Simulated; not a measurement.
# Ga3BSb4: a trial structure relaxed

Aim: relax a trial structure of Ga3BSb4 and see where it ends.

Computed with an electronic-structure code (DFT PBE, scalar-relativistic, plane waves, PAW, unless a step's input says otherwise).

### Step 1. Starting point

Symmetry: P-43m, No. 215, cubic system. The conventional cell has a = 5.685 Å, b = 5.685 Å, c = 5.685 Å, α = 90.00°, β = 90.00°, γ = 90.00°. Ga (site symmetry -42m) is surrounded by 4 Sb at 2.46 Å. B (site symmetry -43m) is surrounded by 4 Sb at 2.46 Å. Around Sb (site symmetry 3m) lie 3 Ga at 2.46 Å and 1 B at 2.46 Å.

As a file:

```cif
data_structure
_symmetry_space_group_name_H-M 'P 1'
_symmetry_Int_Tables_number 1
_cell_length_a 5.6851
_cell_length_b 5.6851
_cell_length_c 5.6851
_cell_angle_alpha 90.000
_cell_angle_beta 90.000
_cell_angle_gamma 90.000
_cell_volume 183.75
loop_
_atom_site_label
_atom_site_type_symbol
_atom_site_fract_x
_atom_site_fract_y
_atom_site_fract_z
_atom_site_occupancy
Ga1 Ga 0.50000 0.00000 0.00000 1
Ga2 Ga 0.00000 0.00000 0.50000 1
Ga3 Ga 0.00000 0.50000 0.00000 1
B1 B 0.50000 0.50000 0.50000 1
Sb1 Sb 0.75000 0.25000 0.75000 1
Sb2 Sb 0.75000 0.75000 0.25000 1
Sb3 Sb 0.25000 0.25000 0.25000 1
Sb4 Sb 0.25000 0.75000 0.75000 1
```

The start is an ordering of an alloy on its end members' structure types: elements ordered on the sites of the GaSb type, B/Ga on Ga (P-43m, No. 215).

### Step 2. A first look at the guess

Contents of input.yaml:

```yaml
crystal:
  lattice:
    - [5.6851357, 0.0, 0.0]
    - [0.0, 5.6851357, 0.0]
    - [0.0, 0.0, 5.6851357]
  atoms:
    - { symbol: Ga, position: [0.5, 0.0, 0.0] }
    - { symbol: Ga, position: [0.0, 0.0, 0.5] }
    - { symbol: Ga, position: [0.0, 0.5, 0.0] }
    - { symbol: B, position: [0.5, 0.5, 0.5] }
    - { symbol: Sb, position: [0.75, 0.25, 0.75] }
    - { symbol: Sb, position: [0.75, 0.75, 0.25] }
    - { symbol: Sb, position: [0.25, 0.25, 0.25] }
    - { symbol: Sb, position: [0.25, 0.75, 0.75] }
basis:
  ecutwfc: 420
kpoints:
  mp_grid: { grid: [4, 4, 4] }
hamiltonian:
  xc: pbe
scf:
  occupations: { method: gaussian, width: 0.1 }
  lower_state_search: "off"
output:
  forces: true
  stress: true
  eigenvalues: true
```

Launch:

```bash
> dft run input.yaml --threads 1 --pin off --max-ram 2560MiB --backend cpu --events-out ev --progress --plain --runs-dir out
```

Standard output:

```text
[... 36 lines left out ...]
SCF 1 converged in 7 iterations: F = -37440.341404 eV  dr2 = 3.60e-8
SCF converged after 7 iterations
Free energy (F): -37440.341404 eV
Harris-Foulkes:  -37440.341404 eV  (|F-HF|=4.29e-8)
Internal energy: -37440.338595 eV  (E = F + TS)
E sigma→0 (E₀):  -37440.340000 eV
Entropy (-TS):   -0.002809 eV (-0.351 meV/atom)
Fermi energy:    10.099032 eV
--- Per-component energies (eV) ---
  E_band       = -787.453003
  E_kinetic    = 1235.685630
  E_local      = -13034.328108  (includes V_loc(G=0)·N_el)
  E_nonlocal   = 2737.865962
  E_hartree    = 6047.283156
  E_xc         = -799.320708
  E_vxc        = -605.647799  (∫ρ·V_xc dr)
  E_paw        = -24347.322923  (= ΣΔE_a)
  E_vpaw       = -3215.588542  (= ΣTr[D̂ρ^β])
  E_aug_tail   = -0.000344  (compensation charges beyond the density's cutoff)
  E_ewald      = -9280.201261
  E_smearing   = -0.002809  (= −TS)
  E_closure    = -0.000000  (closes the sum)
  Σ components = -37440.341404   (vs F -37440.341404, Δ=0.00e0)
--- Forces (eV/Å), atoms counted from 1 ---
  atom   1  Ga     0.00000000    -0.00000000     0.00000000
  atom   2  Ga     0.00000000    -0.00000000     0.00000000
  atom   3  Ga     0.00000000    -0.00000000    -0.00000000
  atom   4  B      0.00000000    -0.00000000    -0.00000000
  atom   5  Sb    -1.54196623     1.54196623    -1.54196623
  atom   6  Sb    -1.54196623    -1.54196623     1.54196623
  atom   7  Sb     1.54196623     1.54196623     1.54196623
  atom   8  Sb     1.54196623    -1.54196623    -1.54196623
  max |Σ_I F_I| component: 4.44e-16 eV/Å
--- Stress (GPa, compression-positive) ---
       13.527688       0.000000       0.000000
        0.000000      13.527688      -0.000000
        0.000000      -0.000000      13.527688
  P = ⅓ Tr σ = 13.5277 GPa (135.277 kbar)
--- Band table (eV; the first three rows and the last of 10) ---
  k-point 0: bands = ["-19.1835", "-19.1835", "-19.1721", "-19.1721", "-19.1721", "-19.1610", "-19.1610", "-19.1610", "-19.1505", "-19.1330", "-19.1330", "-19.1330", "-19.1303", "-19.1303", "-19.1303", "-19.1271", "-19.1271", "-19.1191", "-19.1191", "-19.1191", "-5.5320", "-5.5320", "-5.5320", "-5.4399", "-5.4399", "-5.4399", "-5.4072", "-5.4072", "-5.4072", "-5.4049", "-5.3864", "-5.3864", "-5.3696", "-5.3696", "-5.3629", "-2.8978", "0.4249", "0.4249", "0.4249", "2.1988", "2.1988", "2.5697", "6.7432", "6.7432", "6.7432", "6.7434", "6.7434", "6.7434", "10.0244", "10.0244", "10.0244", "10.1454", "10.8989", "10.8989", "11.0404", "11.0404", "11.0404", "11.5974", "12.5007", "12.5007", "12.5007"]
  k-point 1: bands = ["-19.1816", "-19.1803", "-19.1736", "-19.1706", "-19.1706", "-19.1642", "-19.1621", "-19.1621", "-19.1478", "-19.1345", "-19.1322", "-19.1322", "-19.1309", "-19.1301", "-19.1301", "-19.1278", "-19.1260", "-19.1204", "-19.1204", "-19.1203", "-5.5275", "-5.5275", "-5.5269", "-5.4513", "-5.4387", "-5.4387", "-5.4150", "-5.4150", "-5.4098", "-5.3995", "-5.3844", "-5.3812", "-5.3730", "-5.3698", "-5.3647", "-2.6321", "-0.6081", "0.4684", "0.4684", "2.3018", "2.5484", "3.6986", "6.1802", "6.1911", "6.3254", "6.3254", "7.0308", "7.0308", "8.2329", "9.1017", "9.1017", "10.5236", "11.5831", "11.7158", "11.8848", "12.1453", "12.1453", "12.1644", "13.1986", "13.6981", "13.6981"]
  k-point 2: bands = ["-19.1777", "-19.1773", "-19.1744", "-19.1702", "-19.1684", "-19.1684", "-19.1638", "-19.1638", "-19.1421", "-19.1402", "-19.1321", "-19.1321", "-19.1295", "-19.1295", "-19.1288", "-19.1288", "-19.1236", "-19.1227", "-19.1222", "-19.1222", "-5.5226", "-5.5226", "-5.5204", "-5.4632", "-5.4347", "-5.4347", "-5.4260", "-5.4260", "-5.4118", "-5.3925", "-5.3809", "-5.3803", "-5.3736", "-5.3722", "-5.3673", "-1.9801", "-1.6922", "0.5137", "0.5137", "2.4197", "2.6734", "5.7186", "5.7226", "5.8114", "5.9892", "5.9892", "6.0047", "7.8250", "7.8250", "7.8962", "7.8962", "10.9502", "11.0435", "12.8202", "12.9751", "14.1263", "14.2627", "14.2627", "14.3418", "14.7255", "14.7325"]
  k-point 9: bands = ["-19.1737", "-19.1737", "-19.1737", "-19.1704", "-19.1704", "-19.1704", "-19.1675", "-19.1675", "-19.1408", "-19.1388", "-19.1388", "-19.1388", "-19.1258", "-19.1258", "-19.1243", "-19.1243", "-19.1243", "-19.1228", "-19.1228", "-19.1228", "-5.5251", "-5.5034", "-5.5034", "-5.5034", "-5.4406", "-5.4406", "-5.4406", "-5.4287", "-5.4287", "-5.3790", "-5.3790", "-5.3790", "-5.3669", "-5.3669", "-5.3669", "-0.7993", "-0.7993", "-0.7993", "-0.4491", "2.6265", "2.6265", "2.6265", "2.6944", "8.3976", "8.3976", "8.3976", "8.5979", "8.5979", "8.6379", "8.6379", "8.6379", "10.1634", "11.1537", "11.1537", "11.1537", "13.2878", "13.2878", "13.2878", "13.8762", "13.8762", "13.8762"]
```

Wall time 4.5 s (1 thread of Intel Xeon 6975P-C (Granite Rapids), shared host); peak memory 0.48 GiB.

From the probe: pressure 13.5 GPa, largest force 2.67 eV/Å, gap on this mesh 0.12 eV. A guess like this is first relaxed loosely on the coarse mesh.

[end of part 1 of 4]
